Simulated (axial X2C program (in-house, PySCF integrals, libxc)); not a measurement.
# AtF⁺: from the state search to constants

What are the state, bond length, wavenumber and bond energy of AtF⁺, and what does spin–orbit coupling change?

Method: all-electron X2C, At dyall-cv3z, F dyall-av3z; program: an in-house X2C program for linear molecules on PySCF integrals.

All values are calculated.

### 1 The job

task.json

```json
{
 "zs": [
  85,
  9
 ],
 "q": 1,
 "bas": [
  "dyall-cv3z",
  "dyall-av3z"
 ],
 "levels": [
  "PBE0",
  "HF",
  "r2SCAN"
 ],
 "cc": true,
 "r0": 2.11,
 "thr": -1.0,
 "nmax": 90,
 "npts": 10,
 "nst": 2,
 "ntry": 6
}
```

Keys: zs atomic numbers; q charge; bas basis sets; levels methods (HF also brings MP2); cc coupled cluster on or off; r0 starting distance in Å; thr threshold in hartree for freezing inner shells (an s shell follows its p shell); nmax most natural virtual spinors; npts points asked for on the curve; nst determinants followed; ntry starts of the search.

The run is started by

```sh
python so2c.py task.json out
```

Spin-free means the one-electron spin-free X2C Hamiltonian; two-component (2c) means X2C with spin–orbit coupling and atomic mean-field two-electron Coulomb and Gaunt terms. Basis: At dyall-cv3z contracted to [12s14p10d5f1g], F dyall-av3z contracted to [7s6p3d2f]; Gaussian nuclei, density fitting. Masses: At 209.987 u, F 18.998 u.

Notation: σ, π±, δ± give the projection m of an orbital's angular momentum (0, ±1, ±2), α and β its spin, Λ and M_S the sums; ω is the projection of a spinor's total angular momentum and Ω the sum. Logs are in hartree.

The results follow Hamiltonian by Hamiltonian and level by level.

### 2 Search for the lowest determinant

PBE0 moves the distance from 2.110 Å to 1.973 Å and compares determinants there.

Spin-free determinants:

```tsv
ΔE (eV)	state	open shells
0.00	M_S = 1/2, Λ = 1	beyond closed shells: π+α, π+β, π-α
1.58	M_S = 3/2, Λ = 0	beyond closed shells: σα, π+α, π-α
2.24	M_S = 1/2, Λ = 0	beyond closed shells: σβ, π+α, π-α
2.78	M_S = 1/2, Λ = 2	beyond closed shells: σα, π+α, π+β
2.78	M_S = 1/2, Λ = 0	beyond closed shells: σα, π+β, π-α
5.31	M_S = 1/2, Λ = 0	beyond closed shells: σα
5.43	M_S = 3/2, Λ = 2	beyond closed shells: σα, 2 × π+α, 2 × π+β, 2 × π-α
```

Two-component determinants:

```csv
ΔE (eV),state,open shells
0.00,Ω = 3/2,excess of +ω over −ω: ω = 3/2
2.23,Ω = 1/2,excess of +ω over −ω: ω = 1/2
2.32,Ω = 1/2,excess of +ω over −ω: ω = 1/2
3.68,Ω = 1/2,"excess of +ω over −ω: 2 × ω = -1/2, ω = 3/2"
4.05,Ω = 5/2,"excess of +ω over −ω: 2 × ω = 1/2, ω = 3/2"
5.69,Ω = 7/2,"excess of +ω over −ω: ω = 1/2, 2 × ω = 3/2"
```

### 3 PBE0, spin-free

State followed: M_S = 1/2, Λ = 1 (beyond closed shells: π+α, π+β, π-α). The scan is laid around 1.973 Å, a first estimate of the minimum, and this SCF restarts from the orbitals of the search.

The SCF at the reference distance of 1.973 Å:

```text
spin-free X2C-1e  PBE0
basis functions 202  fitting functions 1093  grid points 5077
iter        total energy     max residual
   1     -22973.159960032     8.96e-05
   2     -22973.159960097     9.07e-05
   3     -22973.159960115     6.91e-05
   4     -22973.159960139     2.81e-05
   5     -22973.159960141     8.09e-06
converged
one-electron -31737.08221777  Coulomb 8989.79151244  exact exchange -106.12430018  xc functional -324.92517073  nuclear repulsion 205.18021609
```

Along the bond, energies from the lowest point:

```csv
R (Å),E (eV),μ (D),HOMO (eV),LUMO (eV),iterations
1.716,0.9330,-1.32,-14.51,-12.35,26
1.795,0.3106,-1.65,-14.68,-12.52,22
1.855,0.0813,-1.87,-14.80,-12.65,18
1.914,0.0000,-2.08,-14.91,-12.76,17
1.973,0.0290,-2.27,-15.01,-12.86,5
2.042,0.1638,-2.46,-15.12,-12.97,18
2.111,0.3736,-2.63,-15.22,-13.07,18
2.200,0.7126,-2.82,-15.32,-13.18,18
2.308,1.1756,-2.96,-15.40,-13.25,17
2.466,1.7649,-2.56,-15.32,-13.14,16
```

Dipoles are positive if F is the positive end and refer to the centre of mass.

Outer orbitals at the reference distance:

| symmetry | occupied | ε (eV) | atomic character |
| --- | --- | --- | --- |
| σα | yes | -30.20 | 77% At s, 12% F p, 6% F s |
| σβ | yes | -29.30 | 77% At s, 13% F p, 6% F s |
| σα | yes | -20.28 | 69% F p, 23% At p, 4% At s |
| σβ | yes | -20.18 | 69% F p, 22% At p, 5% At s |
| π-α | yes | -19.43 | 86% F p, 12% At p |
| π+α | yes | -19.43 | 86% F p, 12% At p |
| π+β | yes | -19.17 | 88% F p, 9% At p |
| π-β | yes | -18.80 | 89% F p, 8% At p |
| π-α | yes | -15.86 | 84% At p, 13% F p |
| π+α | yes | -15.86 | 84% At p, 13% F p |
| π+β | yes | -15.01 | 86% At p, 11% F p |
| π-β | no | -12.86 | 87% At p, 10% F p |
| σα | no | -10.86 | 59% At p, 21% F p, 9% At d |
| σβ | no | -10.52 | 60% At p, 20% F p, 9% At d |
| σα | no | -3.94 | 46% At s, 28% F s, 11% At p |

PBE0 fields in the half plane through the axis: z from -2.4 to 4.2 Å across, distance from the axis 0.15 to 2.25 Å upwards; At lies at z = 0 and F at z = 1.973 Å; the ELF is damped to zero where the density is low.

log10 density (e/bohr³). Ten even steps from '0' (-6.34 ) to '9' (1.99 ):
```
12233334443333222211100
22333444444433333222110
22344455555444443332211
23344555555544444433221
23445566666555555443321
23445666766656666544322
33455677877666776654322
33455678987667787654322
```

ELF. Ten even steps from '0' (0.00 ) to '9' (0.89 ):
```
00000134431000000000000
00002467764100000000000
00014688886200000000000
00025789986200121100000
00025777665312565310000
00025644443326898520000
00024447774248999731000
00024463536268219741000
```

No constants are quoted: the solution changes its character somewhere along the scan, so the fit is set aside.

### 4 HF, spin-free

The SCF at the reference distance of 1.973 Å:

```text
spin-free X2C-1e  HF
basis functions 202  fitting functions 1093  grid points 5077
iter        total energy     max residual
   1     -22966.607689934     6.98e-01
   2     -22966.647972835     1.14e-02
   3     -22966.649355874     3.82e-02
   4     -22966.650024289     6.51e-03
   5     -22966.650116771     2.38e-03
   6     -22966.650151326     2.78e-03
   7     -22966.650159824     5.94e-04
   8     -22966.650166085     9.90e-04
   9     -22966.650172078     1.43e-03
  10     -22966.650176494     8.79e-04
  11     -22966.650178134     1.62e-04
  12     -22966.650178413     7.73e-05
  13     -22966.650178447     4.40e-05
  14     -22966.650178449     8.01e-06
  15     -22966.650178449     9.79e-07
converged
one-electron -31735.98993914  Coulomb 8988.82452276  exact exchange -424.66497817  xc functional 0.00000000  nuclear repulsion 205.18021609
```

No constants are quoted: the solution changes its character somewhere along the scan, so the fit is set aside.

### 5 r2SCAN, spin-free

Output at 1.973 Å:

```text
spin-free X2C-1e  r2SCAN
basis functions 202  fitting functions 1093  grid points 5077
iter        total energy     max residual
   1     -22973.414824184     4.45e-01
   2     -22973.418590484     1.05e-02
   3     -22973.418943713     3.93e-02
   4     -22973.418995131     5.47e-03
   5     -22973.419043491     6.18e-03
   6     -22973.419045694     1.05e-03
   7     -22973.419046136     5.76e-04
   8     -22973.419046185     2.68e-04
   9     -22973.419046212     7.85e-05
  10     -22973.419046213     2.91e-05
  11     -22973.419046213     6.15e-06
converged
one-electron -31736.24636193  Coulomb 8988.94343091  exact exchange 0.00000000  xc functional -431.29633129  nuclear repulsion 205.18021609
```

Re = 1.937 Å, ωe = 660 cm⁻¹, ωexe = 2.6 cm⁻¹, Be = 0.2579 cm⁻¹, De = 2.60 eV, μ = -1.95 D.

### 6 MP2 and beyond, spin-free

Correlated methods: 13 electrons correlated (frozen shells, counted by type: At 5 s, 4 p, 3 d, 1 f; F 1 s), 231 virtual spinors in MP2, 90 natural virtuals in coupled cluster.

Output of the correlated part at 1.973 Å:

```text
correlated 13  virtual 231  natural virtual 90  E(MP2) -0.385476521  MP2 remainder -0.016806091
iter   CCSD correlation   residual
   1     -0.363517326   1.44e-01
   2     -0.373867987   7.42e-02
   3     -0.377699525   2.49e-02
   4     -0.377756430   1.05e-02
   5     -0.377872503   5.52e-03
   6     -0.377939797   2.68e-03
   7     -0.377939676   1.16e-03
   8     -0.377945741   3.75e-04
   9     -0.377947399   1.45e-04
  10     -0.377946288   6.01e-05
  11     -0.377945811   2.23e-05
  12     -0.377945742   9.84e-06
  13     -0.377945574   4.90e-06
  14     -0.377945589   2.50e-06
(T) -0.014028151  T1 0.0293  D1 0.0828  max T2 0.104
```

T1 in the output is the amplitude norm over the root of the electron number; divide by √2 for the Lee–Taylor value.

MP2: No constants are quoted: the reference changes its character somewhere along the scan, so the fit is set aside.

CCSD: No constants are quoted: the reference changes its character somewhere along the scan, so the fit is set aside.

CCSD(T): No constants are quoted: the reference changes its character somewhere along the scan, so the fit is set aside.

### 7 A higher determinant, spin-free

State: M_S = 3/2, Λ = 0 (beyond closed shells: σα, π+α, π-α).

Output at the reference distance:

```text
spin-free X2C-1e  PBE0
basis functions 202  fitting functions 1093  grid points 5077
iter        total energy     max residual
   1     -22973.101717023     4.71e-05
   2     -22973.101717054     1.95e-05
   3     -22973.101717060     8.91e-06
converged
one-electron -31736.75100131  Coulomb 8989.56786179  exact exchange -106.13893212  xc functional -324.95986152  nuclear repulsion 205.18021609
```

```csv
R (Å),E above the lowest PBE0 point (eV)
1.716,3.587
1.795,2.630
1.855,2.149
1.914,1.822
1.973,1.614
2.042,1.486
2.111,1.450
2.200,1.499
2.308,1.649
```

Re = 2.110 Å, ωe = 468 cm⁻¹, ωexe = 2.79 cm⁻¹, Be = 0.2174 cm⁻¹, μ = -2.56 D.

### 8 The spin-free curves together

Energy (eV) of the followed determinant, spin-free, from each level's lowest point:

```csv
R (Å),PBE0 (jumps),HF (jumps),MP2 (its reference jumps),CCSD (its reference jumps),CCSD(T) (its reference jumps),r2SCAN
1.716,0.933,0.741,1.009,n/a,n/a,1.004
1.795,0.311,0.194,0.351,0.326,0.359,0.352
1.855,0.081,0.023,0.100,0.088,0.105,0.102
1.914,0.000,0.000,0.000,0.000,0.000,0.000
1.973,0.029,0.086,0.016,0.022,0.005,0.009
2.042,0.164,0.275,0.256,0.152,0.125,0.122
2.111,0.374,0.417,1.103,0.401,0.383,0.310
2.200,0.713,0.475,1.766,n/a,n/a,0.624
2.308,1.176,0.474,2.185,n/a,n/a,1.063
2.466,1.765,0.442,2.477,n/a,n/a,1.703
```

### 9 PBE0, 2c

State followed: Ω = 3/2 (excess of +ω over −ω: ω = 3/2). The scan is laid around 1.973 Å, a first estimate of the minimum, and this SCF restarts from the orbitals of the search.

The SCF at the reference distance of 1.973 Å:

```text
two-component X2C + atomic mean field  PBE0
basis functions 202  fitting functions 1093  grid points 5077
iter        total energy     max residual
   1     -22984.235386912     2.89e-05
   2     -22984.235386912     9.81e-07
converged
one-electron -31724.56255368  Coulomb 8989.36973245  exact exchange -106.14588841  xc functional -325.09936166  nuclear repulsion 205.18021609  atomic mean-field constant -22.97753171
```

Along the bond, energies from the lowest point:

```csv
R (Å),E (eV),μ (D),HOMO (eV),LUMO (eV),iterations
1.716,1.1979,-1.66,-14.29,-11.30,28
1.795,0.4819,-2.04,-14.46,-11.46,24
1.855,0.1838,-2.30,-14.57,-11.58,22
1.914,0.0356,-2.55,-14.69,-11.69,20
1.973,0.0000,-2.79,-14.80,-11.79,2
2.042,0.0628,-3.04,-14.91,-11.91,21
2.111,0.2053,-3.27,-15.02,-12.01,19
2.200,0.4651,-3.53,-15.15,-12.12,20
2.308,0.8476,-3.79,-15.28,-12.24,21
2.466,1.4193,-3.75,-15.43,-12.29,21
```

Dipoles are positive if F is the positive end and refer to the centre of mass.

Outer spinors at the reference distance:

```tsv
ω	occupied	ε (eV)	atomic character	λ mixture
1/2	yes	-29.94	77% At s, 12% F p, 6% F s	100% σ
-1/2	yes	-29.03	77% At s, 12% F p, 6% F s	100% σ
1/2	yes	-20.29	56% F p, 37% At p, 3% At s	83% σ, 17% π
-1/2	yes	-20.21	50% F p, 44% At p, 3% At s	68% σ, 32% π
-1/2	yes	-18.83	80% F p, 16% At p	74% π, 26% σ
3/2	yes	-18.70	88% F p, 10% At p	100% π
1/2	yes	-18.58	82% F p, 14% At p	87% π, 13% σ
-3/2	yes	-18.15	90% F p, 7% At p	100% π
-1/2	yes	-16.77	56% At p, 39% F p, 2% At d	87% π, 13% σ
1/2	yes	-16.15	63% At p, 32% F p, 2% At d	85% π, 15% σ
3/2	yes	-14.80	85% At p, 11% F p	100% π
-3/2	no	-11.79	88% At p, 9% F p	100% π
1/2	no	-10.28	64% At p, 18% F p, 9% At d	89% σ, 11% π
-1/2	no	-9.97	62% At p, 19% F p, 9% At d	93% σ, 7% π
1/2	no	-3.94	45% At s, 27% F s, 12% At p	100% σ
```

PBE0 fields in the half plane through the axis: z from -2.4 to 4.2 Å across, distance from the axis 0.15 to 2.25 Å upwards; At lies at z = 0 and F at z = 1.973 Å; the ELF is damped to zero where the density is low.

log10 density (e/bohr³). Ten even steps from ' ' (-6.24 ) to '@' (1.99 ):
```
..::::::------------------::::::::::......    
..::::----==============----------::::::....  
::::----====++++++++============------::::....
::----====++++++++++++++============----::::..
::--====++++********++++++++++++++====----::..
::--====++******##******++********++====--::..
----==++++**####%%####******####****++==--::::
----==++++**##%%@@%%##****####%%##**++==--::::
```

ELF. Ten even steps from '0' (0.00 ) to '9' (0.88 ):
```
00000123321000000000000
00002466653100000000000
00014688875100000000000
00025788886200122100000
00025777665312565310000
00035654444326898520000
00035547774248999731000
00035463536258219841000
```

Re = 1.966 Å, ωe = 621 cm⁻¹, ωexe = 2.47 cm⁻¹, Be = 0.2504 cm⁻¹, De = 2.52 eV, μ = -2.76 D.

### 10 HF, 2c

Output at 1.973 Å:

```text
two-component X2C + atomic mean field  HF
basis functions 202  fitting functions 1093  grid points 5077
iter        total energy     max residual
   1     -22977.573690485     1.16e+00
   2     -22977.613181847     1.11e-02
   3     -22977.614426563     5.88e-02
   4     -22977.615036639     9.30e-03
   5     -22977.615138923     4.31e-03
   6     -22977.615207717     7.11e-03
   7     -22977.615239202     2.75e-03
   8     -22977.615268591     1.73e-03
   9     -22977.615285636     2.89e-03
  10     -22977.615293132     1.43e-03
  11     -22977.615295171     1.47e-04
  12     -22977.615295706     3.30e-04
  13     -22977.615295891     2.15e-04
  14     -22977.615295964     3.12e-05
  15     -22977.615295980     3.82e-05
  16     -22977.615295982     1.75e-05
  17     -22977.615295983     2.10e-06
converged
one-electron -31723.52575107  Coulomb 8988.45730310  exact exchange -424.74953240  xc functional 0.00000000  nuclear repulsion 205.18021609  atomic mean-field constant -22.97753171
```

No constants are quoted: the solution changes its character somewhere along the scan, so the fit is set aside.

### 11 r2SCAN, 2c

The SCF at the reference distance of 1.973 Å:

```text
two-component X2C + atomic mean field  r2SCAN
basis functions 202  fitting functions 1093  grid points 5077
iter        total energy     max residual
   1     -22984.375136347     4.39e-01
   2     -22984.379523626     7.63e-03
   3     -22984.379861488     3.16e-02
   4     -22984.379893146     5.26e-03
   5     -22984.379946743     4.68e-03
   6     -22984.379948319     8.39e-04
   7     -22984.379948705     4.04e-04
   8     -22984.379948734     2.07e-04
   9     -22984.379948752     3.55e-05
  10     -22984.379948752     1.47e-05
converged
one-electron -31723.64556924  Coulomb 8988.43962503  exact exchange 0.00000000  xc functional -431.37668892  nuclear repulsion 205.18021609  atomic mean-field constant -22.97753171
```

Re = 1.977 Å, ωe = 604 cm⁻¹, ωexe = 2.6 cm⁻¹, Be = 0.2476 cm⁻¹, De = 2.76 eV, μ = -2.57 D.

### 12 MP2 and beyond, 2c

Correlated methods: 13 electrons correlated (frozen shells, counted by type: At 5 s, 4 p, 3 d, 1 f; F 1 s), 231 virtual spinors in MP2, 90 natural virtuals in coupled cluster.

Output of the correlated part at 1.973 Å:

```text
correlated 13  virtual 231  natural virtual 90  E(MP2) -0.379252816  MP2 remainder -0.016830211
iter   CCSD correlation   residual
   1     -0.356640155   1.41e-01
   2     -0.366580745   7.34e-02
   3     -0.370320643   2.43e-02
   4     -0.370464540   1.10e-02
   5     -0.370612208   5.64e-03
   6     -0.370687591   2.52e-03
   7     -0.370690452   1.11e-03
   8     -0.370697234   4.39e-04
   9     -0.370700568   2.10e-04
  10     -0.370698994   1.05e-04
  11     -0.370698425   5.03e-05
  12     -0.370698362   2.28e-05
  13     -0.370698070   1.07e-05
  14     -0.370698170   4.60e-06
  15     -0.370698141   2.31e-06
  16     -0.370698113   1.33e-06
  17     -0.370698104   7.00e-07
(T) -0.013384420  T1 0.0309  D1 0.0752  max T2 0.053
```

MP2: No constants are quoted: the reference changes its character somewhere along the scan, so the fit is set aside.

CCSD: No constants are quoted: the reference changes its character somewhere along the scan, so the fit is set aside.

CCSD(T): No constants are quoted: the reference changes its character somewhere along the scan, so the fit is set aside.

### 13 A higher determinant, 2c

State: Ω = 1/2 (excess of +ω over −ω: ω = 1/2).

Output at the reference distance:

```text
two-component X2C + atomic mean field  PBE0
basis functions 202  fitting functions 1093  grid points 5077
iter        total energy     max residual
   1     -22984.153589779     4.10e-05
   2     -22984.153589779     2.82e-06
converged
one-electron -31723.56890063  Coulomb 8988.40820572  exact exchange -106.13202014  xc functional -325.06355911  nuclear repulsion 205.18021609  atomic mean-field constant -22.97753171
```

```csv
R (Å),E above the lowest PBE0 point (eV)
1.716,3.338
1.795,2.664
1.855,2.389
1.914,2.256
1.973,2.226
2.042,2.279
2.111,2.391
2.200,2.571
2.308,2.789
```

Re = 1.965 Å, ωe = 578 cm⁻¹, ωexe = 5.72 cm⁻¹, Be = 0.2506 cm⁻¹, μ = -1.80 D. Te = 2.23 eV.

### 14 The 2c curves together

Energy (eV) of the followed determinant, 2c, from each level's lowest point:

```csv
R (Å),PBE0,HF (jumps),MP2 (its reference jumps),CCSD (its reference jumps),CCSD(T) (its reference jumps),r2SCAN
1.716,1.198,0.989,1.260,n/a,n/a,1.269
1.795,0.482,0.341,0.513,0.482,0.530,0.530
1.855,0.184,0.096,0.198,0.181,0.214,0.215
1.914,0.036,0.000,0.038,0.033,0.050,0.051
1.973,0.000,0.015,0.000,0.000,0.000,0.000
2.042,0.063,0.130,0.114,0.073,0.055,0.045
2.111,0.205,0.278,0.631,0.261,0.244,0.169
2.200,0.465,0.375,1.450,0.611,0.608,0.405
2.308,0.848,0.386,2.006,n/a,n/a,0.758
2.466,1.419,0.338,2.377,n/a,n/a,1.310
```

Time for the job: 3.3 min (1 thread of Arm Neoverse V2, shared host); peak memory 0.87 GiB.

### 15 What came out

Lowest determinant that the search found at its distance, spin-free: M_S = 1/2, Λ = 1 (beyond closed shells: π+α, π+β, π-α).

Lowest determinant that the search found at its distance, 2c: Ω = 3/2 (excess of +ω over −ω: ω = 3/2).

```json
{"Hamiltonian": "spin-free", "level": "r2SCAN", "Re (Å)": "1.937", "ωe (cm⁻¹)": "660", "De (eV)": "2.60", "μ (D)": "-1.95"}
{"Hamiltonian": "2c", "level": "PBE0", "Re (Å)": "1.966", "ωe (cm⁻¹)": "621", "De (eV)": "2.52", "μ (D)": "-2.76"}
{"Hamiltonian": "2c", "level": "r2SCAN", "Re (Å)": "1.977", "ωe (cm⁻¹)": "604", "De (eV)": "2.76", "μ (D)": "-2.57"}
```

Dipoles are positive if F is the positive end and refer to the centre of mass. No constants: spin-free PBE0 (the solution changes its character somewhere along the scan, so the fit is set aside); spin-free HF (the solution changes its character somewhere along the scan, so the fit is set aside); spin-free MP2 (the reference changes its character somewhere along the scan, so the fit is set aside); spin-free CCSD (the reference changes its character somewhere along the scan, so the fit is set aside); spin-free CCSD(T) (the reference changes its character somewhere along the scan, so the fit is set aside); 2c HF (the solution changes its character somewhere along the scan, so the fit is set aside); 2c MP2 (the reference changes its character somewhere along the scan, so the fit is set aside); 2c CCSD (the reference changes its character somewhere along the scan, so the fit is set aside); 2c CCSD(T) (the reference changes its character somewhere along the scan, so the fit is set aside).

Time per point (s) on 1 thread of Arm Neoverse V2, shared host (2c runs); the times are rough: PBE0 1.4, r2SCAN 0.97.

What this shows: At r2SCAN, going from spin-free to two-component changes Re by +40 mÅ, ωe by -8.6 %, so spin–orbit coupling matters for this bond. De moves by +0.16 eV; both De rest on single-determinant atoms, which can miss part of an open shell's spin–orbit lowering.

De refers to At+ + F, each in the lowest determinant found, which need not be this curve's own limit. The state is a single determinant with fixed occupations, the lowest that a limited PBE0 search found. De is counted from the lowest determinant-based energies of the atoms at the same level, without counterpoise correction. Density functionals use the spin component along the axis (collinear). The meta-GGAs lack a current-density term, which matters for open shells with orbital currents, atoms included.
